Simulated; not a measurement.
# k/tetragonal_perovskite: the cell at several levels of theory, part 2 of 3

The system is k/tetragonal_perovskite, tetragonal perovskite B host, a generated structure that needn't be the ground state.

Plane waves. Earlier steps stand in the parts before.

### Step 3. Relaxing with r2SCAN

The cell of step 2 is the starting point.

File input.yaml:

```yaml
crystal:
  lattice:
    - [4.1369581659, 0.0, 0.0]
    - [0.0, 8.1737656002, 0.0]
    - [0.0, 0.0, 4.2178853642]
  atoms:
    - { symbol: Ba, position: [0.5, 0.2590424614, 0.4131052586] }
    - { symbol: Zr, position: [0.0, 0.0, 0.9241499552] }
    - { symbol: O, position: [0.5, 0.0, 0.9329585994] }
    - { symbol: O, position: [0.0, 0.2613015374, 0.9419741135] }
    - { symbol: O, position: [0.0, 0.0, 0.4308497796] }
    - { symbol: Ba, position: [0.5, 0.7409575386, 0.4131052586] }
    - { symbol: Ti, position: [0.0, 0.5, 0.8892660104] }
    - { symbol: O, position: [0.5, 0.5, 0.9325898216] }
    - { symbol: O, position: [0.0, 0.7386984626, 0.9419741135] }
    - { symbol: O, position: [0.0, 0.5, 0.4600331097] }
kpoints:
  mp_grid: { grid: [6, 4, 6] }
hamiltonian:
  xc: r2scan
scf:
  occupations: { method: fermi_dirac, width: 0.02 }
relax:
  f_tol: 0.005
  cell: {}
```

Command:

```sh
$ dft run input.yaml --threads 2 --pin off --max-ram 29491MiB --backend cpu --events-out ev --progress --plain --runs-dir out
```

The program printed:

```text
Engine: dft, x86_64-unknown-linux-gnu
Pseudopotentials: kind: paw
Pseudopotential: Ba, paw, valence charge 10, recommended cutoff 500 eV (meta_gga), Ba.paw
Pseudopotential: Zr, paw, valence charge 12, recommended cutoff 500 eV (meta_gga), Zr.paw
Pseudopotential: O, paw, valence charge 6, recommended cutoff 500 eV (meta_gga), O.paw
Pseudopotential: Ti, paw, valence charge 12, recommended cutoff 500 eV (meta_gga), Ti.paw
Functional definition: r2SCAN
  parameter k0 = 0.174
  parameter k1 = 0.065
  parameter a1 = 4.9479
  exchange = r2scan_x(k0 = k0, k1 = k1, a1 = a1)
  correlation = r2scan_c
Crystal: 10 atoms, lattice volume = 142.626 Å³
Basis set: ecut = 500 eV, 3637 PW (Γ), exchange–correlation on 128×240×128 points (64 copies of the dense FFT grid, shifted against one another)
Bands: 50, of which v1, the nominal top of the filled ones, is band 40 counted from 1 (39 counted from 0)
Symmetry: 4 space group operations
Space group: Pmm2 (ITA 25), of the structure as read, at distance tolerance 5.2e-5 Å
k-points: 48 of 144 (time reversal used)
Non-local potential: Ba, projectors of the file, l = 0: 3, l = 1: 2, l = 2: 2, l = 3: 2
Non-local potential: Zr, projectors of the file, l = 0: 3, l = 1: 2, l = 2: 2, l = 3: 2
Non-local potential: O, projectors of the file, l = 0: 2, l = 1: 2, l = 2: 1
Non-local potential: Ti, projectors of the file, l = 0: 3, l = 1: 2, l = 2: 3, l = 3: 1
PAW form: soft (Blöchl's): semilocal exchange-correlation on the pseudo side does not see the compensation charge
PAW frozen core: Ba, regenerated for the run's functional (the file was generated under x = pbe(κ = 0.804, μ = 0.2195149727645171), c = pbe(β = 0.06672455060314922))
PAW frozen core: Zr, regenerated for the run's functional (the file was generated under x = pbe(κ = 0.804, μ = 0.2195149727645171), c = pbe(β = 0.06672455060314922))
PAW frozen core: O, regenerated for the run's functional (the file was generated under x = pbe(κ = 0.804, μ = 0.2195149727645171), c = pbe(β = 0.06672455060314922))
PAW frozen core: Ti, regenerated for the run's functional (the file was generated under x = pbe(κ = 0.804, μ = 0.2195149727645171), c = pbe(β = 0.06672455060314922))
PAW one-centre angular grid: Ba, 302 points (default); XC on 160 Gauss nodes
PAW one-centre angular grid: Zr, 590 points (default); XC on 160 Gauss nodes
PAW one-centre angular grid: O, 302 points (default); XC on 160 Gauss nodes
PAW one-centre angular grid: Ti, 590 points (default); XC on 160 Gauss nodes
Initial density: superposition of atomic densities (neutral atoms: chi_scale 0, normalization atom), corrected by the library's trained network
Initial wavefunctions: pseudopotential atomic-orbital guess
Functional: x = r2scan, c = r2scan; τ floored in thin density (d = 2e-4 eV/Å³)
SCF iter   1: F=—  HF=-22058.959088 eV  |F-HF|=—  |Δ(HF+E_count)|=         —  Δρ=1.68e-2  dr2=5.30e-1  dr2_τ=4.56e-1  ethr=1.77e-3  ⟨swp⟩=7.4  Hψ=10898  notcnv=0  defer=4
preconditioner: auto → Resta (q_TF=auto, 2.478 Å⁻¹)  ε∞=4.8  [insulator: Δε(μ)=3.237 eV  Ē_g=12.428 eV  σ=0.020 eV  W_gap=1.00  n_scr=38 (ndim 8)  ℏωp=24.1 eV  f_vac=0.000  D(μ)=0.00/eV (n_scr^D=0)  ε∞_Penn≈4.8]
SCF iter   2: F=—  HF=-22059.156414 eV  |F-HF|=—  |Δ(HF+E_count)|=   1.97e-1  Δρ=9.03e-3  dr2=7.72e-2  dr2_τ=2.71e-2  ethr=6.62e-4  ⟨swp⟩=3.0  Hψ=5159  notcnv=0  defer=184
SCF iter   3: F=—  HF=-22059.146330 eV  |F-HF|=—  |Δ(HF+E_count)|=   1.01e-2  Δρ=3.47e-3  dr2=1.30e-2  dr2_τ=1.21e-3  ethr=9.65e-5  ⟨swp⟩=3.0  Hψ=4050  notcnv=0  defer=88
automatic band count: iteration 3 solves 48 bands in place of 50: the levels show a gap, and the empty bands left out lie too high to hold charge; the band table lists the bands solved (type scf.n_extra_bands for more)
SCF iter   4: F=—  HF=-22059.144142 eV  |F-HF|=—  |Δ(HF+E_count)|=   2.19e-3  Δρ=1.47e-3  dr2=2.45e-3  dr2_τ=4.23e-4  ethr=1.62e-5  ⟨swp⟩=2.0  Hψ=3621  notcnv=0  defer=88
SCF iter   5: F=—  HF=-22059.143774 eV  |F-HF|=—  |Δ(HF+E_count)|=   3.68e-4  Δρ=3.95e-4  dr2=1.58e-4  dr2_τ=2.23e-5  ethr=3.07e-6  ⟨swp⟩=2.0  Hψ=3748  notcnv=0  defer=88
SCF iter   6: F=—  HF=-22059.143802 eV  |F-HF|=—  |Δ(HF+E_count)|=   2.80e-5  Δρ=1.82e-4  dr2=5.18e-5  dr2_τ=4.80e-6  ethr=1.98e-7  ⟨swp⟩=2.0  Hψ=3599  notcnv=0  defer=88
SCF iter   7: F=—  HF=-22059.143798 eV  |F-HF|=—  |Δ(HF+E_count)|=   3.96e-6  Δρ=7.45e-5  dr2=9.23e-6  dr2_τ=3.46e-7  ethr=6.47e-8  ⟨swp⟩=2.0  Hψ=3343  notcnv=0  defer=88
SCF iter   8: F=—  HF=-22059.143797 eV  |F-HF|=—  |Δ(HF+E_count)|=   7.65e-7  Δρ=2.30e-5  dr2=6.82e-7  dr2_τ=9.59e-8  ethr=1.15e-8  ⟨swp⟩=2.0  Hψ=3656  notcnv=0  defer=88
SCF iter   9: F=—  HF=-22059.143797 eV  |F-HF|=—  |Δ(HF+E_count)|=   5.36e-8  Δρ=1.09e-5  dr2=2.03e-7  dr2_τ=8.39e-9  ethr=1.25e-10  ⟨swp⟩=5.0  Hψ=9009  notcnv=0
SCF iter  10: F=-22059.143797 eV  HF=-22059.143797 eV  |F-HF|=3.62e-9  |Δ(HF+E_count)|=   2.85e-8  Δρ=1.91e-6  dr2=5.11e-9  dr2_τ=3.68e-10  ethr=1.25e-10  ⟨swp⟩=4.2  Hψ=7230  notcnv=0
SCF 1 converged in 10 iterations: F = -22059.143797 eV  dr2 = 5.11e-9
relax step   1: F+E_penalty+E_count = -22059.14379679 eV  Δ(F+E_penalty+E_count) = +0.000e0 eV  max|allowed force component| = 1.496e-1 eV/Å  Δτ_max = 0.0000 Å  P = -2.819 GPa  Ω = 142.626 Å³  (10 SCF iters, dr2 threshold 1.00e-7 eV, accepted)
Crystal: 10 atoms, lattice volume = 138.822 Å³
Basis set: ecut = 500 eV, 3525 PW (Γ), exchange–correlation on 128×240×128 points (64 copies of the dense FFT grid, shifted against one another)
Initial density: handed on by an earlier stage of this run
Initial wavefunctions: those handed on with the density
iter 1 solved again at ethr=2.13e-5 eV; its pass at ethr=3.10e-3 eV (dr2=1.70e-2 eV) is discarded
SCF iter   1: F=—  HF=-22059.119190 eV  |F-HF|=—  |Δ(HF+E_count)|=         —  Δρ=3.08e-3  dr2=1.74e-2  dr2_τ=6.27e-2  ethr=2.13e-5  ⟨swp⟩=2.1  Hψ=11721  notcnv=0
automatic band count: iteration 1 solves 47 bands in place of 50: the levels show a gap, and the empty bands left out lie too high to hold charge; the band table lists the bands solved (type scf.n_extra_bands for more)
preconditioner: auto → Resta (q_TF=auto, 2.489 Å⁻¹)  ε∞=5.4  [insulator: Δε(μ)=2.860 eV  Ē_g=11.662 eV  σ=0.020 eV  W_gap=1.00  n_scr=38 (ndim 8)  ℏωp=24.4 eV  f_vac=0.000  D(μ)=0.00/eV (n_scr^D=0)  ε∞_Penn≈5.4]
SCF iter   2: F=—  HF=-22059.161326 eV  |F-HF|=—  |Δ(HF+E_count)|=   4.21e-2  Δρ=1.35e-3  dr2=3.27e-3  dr2_τ=2.80e-4  ethr=2.13e-5  ⟨swp⟩=2.6  Hψ=4546  notcnv=0
SCF iter   3: F=—  HF=-22059.160936 eV  |F-HF|=—  |Δ(HF+E_count)|=   3.90e-4  Δρ=7.17e-4  dr2=8.88e-4  dr2_τ=8.65e-5  ethr=4.09e-6  ⟨swp⟩=2.1  Hψ=3664  notcnv=0
SCF iter   4: F=—  HF=-22059.160845 eV  |F-HF|=—  |Δ(HF+E_count)|=   9.12e-5  Δρ=2.78e-4  dr2=1.17e-4  dr2_τ=1.47e-5  ethr=1.11e-6  ⟨swp⟩=2.0  Hψ=3751  notcnv=0
SCF iter   5: F=—  HF=-22059.160844 eV  |F-HF|=—  |Δ(HF+E_count)|=   5.60e-7  Δρ=9.73e-5  dr2=1.16e-5  dr2_τ=1.33e-6  ethr=1.46e-7  ⟨swp⟩=2.0  Hψ=3261  notcnv=0
SCF iter   6: F=—  HF=-22059.160846 eV  |F-HF|=—  |Δ(HF+E_count)|=   2.01e-6  Δρ=4.33e-5  dr2=2.13e-6  dr2_τ=3.54e-7  ethr=1.45e-8  ⟨swp⟩=2.0  Hψ=3538  notcnv=0
SCF iter   7: F=-22059.160846 eV  HF=-22059.160846 eV  |F-HF|=3.67e-9  |Δ(HF+E_count)|=   9.76e-8  Δρ=1.44e-5  dr2=1.90e-7  dr2_τ=2.84e-8  ethr=1.25e-9  ⟨swp⟩=4.7  Hψ=7686  notcnv=0
SCF 2 converged in 7 iterations: F = -22059.160846 eV  dr2 = 1.90e-7
relax step   2: F+E_penalty+E_count = -22059.16084606 eV  Δ(F+E_penalty+E_count) = -1.705e-2 eV  max|allowed force component| = 2.634e-1 eV/Å  Δτ_max = 0.0239 Å  P = +1.288 GPa  Ω = 138.822 Å³  energy of the carried Pulay correction = +1.567e-3 eV  (7 SCF iters, dr2 threshold 1.00e-6 eV, accepted)
Crystal: 10 atoms, lattice volume = 139.800 Å³
Basis set: ecut = 500 eV, 3553 PW (Γ), exchange–correlation on 128×240×128 points (64 copies of the dense FFT grid, shifted against one another)
iter 1 solved again at ethr=2.72e-5 eV; its pass at ethr=3.10e-3 eV (dr2=2.18e-2 eV) is discarded
SCF iter   1: F=—  HF=-22059.144301 eV  |F-HF|=—  |Δ(HF+E_count)|=         —  Δρ=2.71e-3  dr2=2.09e-2  dr2_τ=4.68e-2  ethr=2.72e-5  ⟨swp⟩=2.3  Hψ=10383  notcnv=0
automatic band count: iteration 1 solves 47 bands in place of 50: the levels show a gap, and the empty bands left out lie too high to hold charge; the band table lists the bands solved (type scf.n_extra_bands for more)
preconditioner: auto → Resta (q_TF=auto, 2.486 Å⁻¹)  ε∞=5.4  [insulator: Δε(μ)=2.808 eV  Ē_g=11.584 eV  σ=0.020 eV  W_gap=1.00  n_scr=38 (ndim 8)  ℏωp=24.3 eV  f_vac=0.000  D(μ)=0.00/eV (n_scr^D=0)  ε∞_Penn≈5.4]
SCF iter   2: F=—  HF=-22059.165186 eV  |F-HF|=—  |Δ(HF+E_count)|=   2.09e-2  Δρ=1.29e-3  dr2=4.71e-3  dr2_τ=1.82e-4  ethr=2.61e-5  ⟨swp⟩=2.3  Hψ=4144  notcnv=0
SCF iter   3: F=—  HF=-22059.164172 eV  |F-HF|=—  |Δ(HF+E_count)|=   1.01e-3  Δρ=6.03e-4  dr2=7.30e-4  dr2_τ=9.31e-5  ethr=5.89e-6  ⟨swp⟩=2.2  Hψ=3749  notcnv=0
SCF iter   4: F=—  HF=-22059.164093 eV  |F-HF|=—  |Δ(HF+E_count)|=   7.95e-5  Δρ=2.07e-4  dr2=7.25e-5  dr2_τ=6.61e-6  ethr=9.13e-7  ⟨swp⟩=2.0  Hψ=3434  notcnv=0
SCF iter   5: F=—  HF=-22059.164098 eV  |F-HF|=—  |Δ(HF+E_count)|=   5.55e-6  Δρ=1.08e-4  dr2=1.69e-5  dr2_τ=1.64e-6  ethr=9.07e-8  ⟨swp⟩=2.0  Hψ=3490  notcnv=0
SCF iter   6: F=—  HF=-22059.164097 eV  |F-HF|=—  |Δ(HF+E_count)|=   7.35e-7  Δρ=6.23e-5  dr2=4.65e-6  dr2_τ=6.24e-7  ethr=2.11e-8  ⟨swp⟩=2.1  Hψ=3861  notcnv=0
SCF iter   7: F=-22059.164097 eV  HF=-22059.164097 eV  |F-HF|=9.96e-8  |Δ(HF+E_count)|=   1.59e-7  Δρ=1.59e-5  dr2=2.22e-7  dr2_τ=3.21e-8  ethr=1.25e-9  ⟨swp⟩=3.0  Hψ=9401  notcnv=0
SCF 3 converged in 7 iterations: F = -22059.164097 eV  dr2 = 2.22e-7
relax step   3: F+E_penalty+E_count = -22059.16409742 eV  Δ(F+E_penalty+E_count) = -3.251e-3 eV  max|allowed force component| = 1.826e-1 eV/Å  Δτ_max = 0.0351 Å  P = +0.344 GPa  Ω = 139.800 Å³  energy of the carried Pulay correction = +1.160e-3 eV  (7 SCF iters, dr2 threshold 1.00e-6 eV, accepted)
[... 12 lines left out ...]
relax step   4: F+E_penalty+E_count = -22059.16867710 eV  Δ(F+E_penalty+E_count) = -4.580e-3 eV  max|allowed force component| = 4.605e-2 eV/Å  Δτ_max = 0.0190 Å  P = -0.063 GPa  Ω = 140.057 Å³  energy of the carried Pulay correction = +1.054e-3 eV  (6 SCF iters, dr2 threshold 1.00e-6 eV, accepted)
[... 12 lines left out ...]
relax step   5: F+E_penalty+E_count = -22059.16944667 eV  Δ(F+E_penalty+E_count) = -7.696e-4 eV  max|allowed force component| = 2.900e-2 eV/Å  Δτ_max = 0.0106 Å  P = -0.028 GPa  Ω = 139.901 Å³  energy of the carried Pulay correction = +1.118e-3 eV  (7 SCF iters, dr2 threshold 1.33e-7 eV, accepted)
[... 11 lines left out ...]
relax step   6: F+E_penalty+E_count = -22059.16950738 eV  Δ(F+E_penalty+E_count) = -6.072e-5 eV  max|allowed force component| = 2.505e-3 eV/Å  Δτ_max = 0.0015 Å  P = -0.000 GPa  Ω = 139.908 Å³  energy of the carried Pulay correction = +1.115e-3 eV  (6 SCF iters, dr2 threshold 5.26e-8 eV, accepted)
Initial wavefunctions: pseudopotential atomic-orbital guess (no wavefunctions were taken with the density)
iter 1 solved again at ethr=5.83e-8 eV; its pass at ethr=3.10e-3 eV (dr2=4.66e-5 eV) is discarded
SCF iter   1: F=—  HF=-22059.168336 eV  |F-HF|=—  |Δ(HF+E_count)|=         —  Δρ=5.46e-5  dr2=4.14e-7  dr2_τ=2.33e-6  ethr=5.83e-8  ⟨swp⟩=3.2  Hψ=18098  notcnv=0
preconditioner: auto → Resta (q_TF=auto, 2.486 Å⁻¹)  ε∞=5.0  [insulator: Δε(μ)=2.827 eV  Ē_g=12.222 eV  σ=0.020 eV  W_gap=1.00  n_scr=38 (ndim 8)  ℏωp=24.3 eV  f_vac=0.000  D(μ)=0.00/eV (n_scr^D=0)  ε∞_Penn≈5.0]
SCF iter   2: F=—  HF=-22059.168334 eV  |F-HF|=—  |Δ(HF+E_count)|=   1.99e-6  Δρ=2.86e-5  dr2=1.22e-7  dr2_τ=1.47e-7  ethr=5.17e-10  ⟨swp⟩=2.4  Hψ=3995  notcnv=0
SCF iter   3: F=—  HF=-22059.168334 eV  |F-HF|=—  |Δ(HF+E_count)|=   2.24e-7  Δρ=6.43e-6  dr2=4.10e-8  dr2_τ=8.24e-9  ethr=1.52e-10  ⟨swp⟩=2.0  Hψ=4052  notcnv=0
SCF iter   4: F=—  HF=-22059.168334 eV  |F-HF|=—  |Δ(HF+E_count)|=   6.61e-9  Δρ=8.60e-7  dr2=1.11e-9  dr2_τ=1.29e-10  ethr=5.13e-11  ⟨swp⟩=2.0  Hψ=3669  notcnv=0
SCF iter   5: F=—  HF=-22059.168334 eV  |F-HF|=—  |Δ(HF+E_count)|=  8.73e-11  Δρ=4.20e-7  dr2=2.17e-10  dr2_τ=2.68e-11  ethr=1.39e-12  ⟨swp⟩=2.1  Hψ=3802  notcnv=0
SCF iter   6: F=-22059.168334 eV  HF=-22059.168334 eV  |F-HF|=2.55e-11  |Δ(HF+E_count)|=  8.37e-11  Δρ=1.96e-7  dr2=5.90e-11  dr2_τ=6.55e-12  ethr=1.00e-12  ⟨swp⟩=4.5  Hψ=8474  notcnv=0
SCF 7 converged in 6 iterations: F = -22059.168334 eV  dr2 = 5.90e-11
relax step   7: F+E_penalty+E_count = -22059.16833406 eV  Δ(F+E_penalty+E_count) = +1.173e-3 eV  max|allowed force component| = 2.859e-3 eV/Å  Δτ_max = 0.0000 Å  P = +0.005 GPa  Ω = 139.908 Å³  stress off target by 1.87e-2 GPa  SCF on the basis re-selected at this cell (its energy is not comparable with the rows above)  (6 SCF iters)
basis re-selected at this cell: Δ(F+E_penalty+E_count) = +1.173e-3 eV, ΔP = +0.005 GPa vs the last step (what re-selecting the basis moved, of the pressure what is left beyond the Pulay correction that the steps carried, after the strain that the cell walked since its last selection, with what the two solves' SCF thresholds leave and, on support functions, any second-order correction that the steps lacked; it is no measure of the basis error at this ecutwfc). This SCF's stress stands 1.87e-2 GPa from its target on what of the cell is left free (relax.cell.stress_tol is 5.00e-2 GPa) and its largest allowed force component is 2.86e-3 eV/Å (relax.f_tol is 5.00e-3 eV/Å): within both
SCF converged after 6 iterations
Free energy (F): -22059.168334 eV
Harris-Foulkes:  -22059.168334 eV  (|F-HF|=2.55e-11)
Internal energy: -22059.168334 eV  (E = F + TS)
E sigma→0 (E₀):  -22059.168334 eV
Fermi energy:    11.075195 eV
--- Per-component energies (eV) ---
  E_band       = -311.825386
  E_kinetic    = 2009.353697
  E_local      = -4136.545079  (includes V_loc(G=0)·N_el)
  E_nonlocal   = 471.932694
  E_hartree    = 1549.385877
  E_xc         = -1013.352108
  E_vxc        = -1287.017943  (∫ρ·V_xc dr)
  E_paw        = -15485.783973  (= ΣΔE_a)
  E_vpaw       = -545.534416  (= ΣTr[D̂ρ^β])
  E_aug_tail   = 0.006196  (compensation charges beyond the density's cutoff)
  E_vtau       = 77.207689  (kinetic-family band-sum trace: ∫τ·v_τ [+ j·A + Jᵃ·Aᵃ] dr)
  E_ewald      = -5453.696626
  E_core_change = -0.469012  (= ΣΔE_core)
  E_smearing   = -0.000000  (= −TS)
  E_closure    = 0.000000  (closes the sum)
  Σ components = -22059.168334   (vs F -22059.168334, Δ=0.00e0)
--- Forces (eV/Å), atoms counted from 1 ---
  atom   1  Ba     0.00000000    -0.00088569    -0.00113118
  atom   2  Zr     0.00000000     0.00000000    -0.00115486
  atom   3  O      0.00000000    -0.00000000    -0.00048332
  atom   4  O      0.00000000    -0.00161865     0.00037786
  atom   5  O     -0.00000000     0.00000000     0.00078205
  atom   6  Ba    -0.00000000     0.00088569    -0.00113118
  atom   7  Ti     0.00000000    -0.00000000     0.00286257
  atom   8  O     -0.00000000     0.00000000     0.00132929
  atom   9  O     -0.00000000     0.00161865     0.00037786
  atom  10  O      0.00000000    -0.00000000    -0.00179778
  max |Σ_I F_I| component: 3.13e-5 eV/Å
--- Stress (GPa, compression-positive) ---
        0.018708       0.000000       0.000000
        0.000000       0.000830      -0.000000
        0.000000      -0.000000      -0.005187
  P = ⅓ Tr σ = 0.0048 GPa (0.048 kbar)
--- Relaxed structure (6 steps of the walk, 6 accepted, 1 SCFs on fresh bases) ---
  F+E_penalty+E_count = -22059.16833406 eV   max|allowed force component| = 2.859e-3 eV/Å   (the final SCF, on the basis selected at the relaxed cell)
  cell:  # Å, volume = 139.9077 Å³
    - [4.114198303213081, -1.1589619565165083e-32, -9.149699656709274e-34]
    - [-2.2898668519782438e-32, 8.133376693078654, -6.204463815295662e-18]
    - [-9.328686131507929e-34, -3.201672081054505e-18, 4.181050942029152]
  atoms:
    - { symbol: Ba, position: [0.5, 0.25911926569863397, 0.4166325673008609] }
    - { symbol: Zr, position: [-5.8192815444154085e-36, -1.0078306001863635e-20, 0.9257119260416112] }
    - { symbol: O, position: [0.5, -1.3823899393064372e-19, 0.9300465081919224] }
    - { symbol: O, position: [-1.7457844633246482e-35, 0.26165842551827484, 0.9402715036321125] }
    - { symbol: O, position: [-5.8192815444154085e-36, -8.505547294327947e-20, 0.4297943136704213] }
    - { symbol: Ba, position: [0.5, 0.7408807343013663, 0.4166325673008609] }
    - { symbol: Ti, position: [-5.8192815444156223e-36, 0.5000000000000001, 0.8913646086743054] }
    - { symbol: O, position: [0.5, 0.5000000000000001, 0.9313340800424487] }
    - { symbol: O, position: [-2.909640772207747e-35, 0.7383415744817252, 0.9402715036321125] }
    - { symbol: O, position: [-5.819281544415708e-36, 0.5000000000000001, 0.4579464416133444] }
```

Wall time 2.8 min (2 threads of AMD EPYC 7R13 (Zen 3), shared host); peak memory 0.97 GiB.

The path of the relaxation:

```csv
step,energy change (meV/atom),largest force (eV/Å),pressure (GPa),volume (Å³/atom)
1,0.0,0.1496,-2.82,14.263
2,-1.7,0.2634,1.29,13.882
3,-2.0,0.1826,0.34,13.980
4,-2.5,0.0460,-0.06,14.006
5,-2.6,0.0290,-0.03,13.990
6,-2.6,0.0025,0.00,13.991
7,-2.5,0.0029,0.00,13.991
```

Step 7 solves the same cell on a plane-wave basis chosen anew, so the energy can jump there without a move.

The table lists every geometry solved, with passes on a fresh basis, whose energies don't compare exactly with the rows above.

```
                       before   after   change
                a (Å)   4.137   4.114  -0.55 %
                b (Å)   8.174   8.133  -0.49 %
                c (Å)   4.218   4.181  -0.87 %
     volume (Å³/atom)  14.263  13.991  -1.91 %
shortest distance (Å)   1.810   1.812  +0.09 %
          space group    Pmm2    Pmm2     same
```

[end of part 2 of 3]
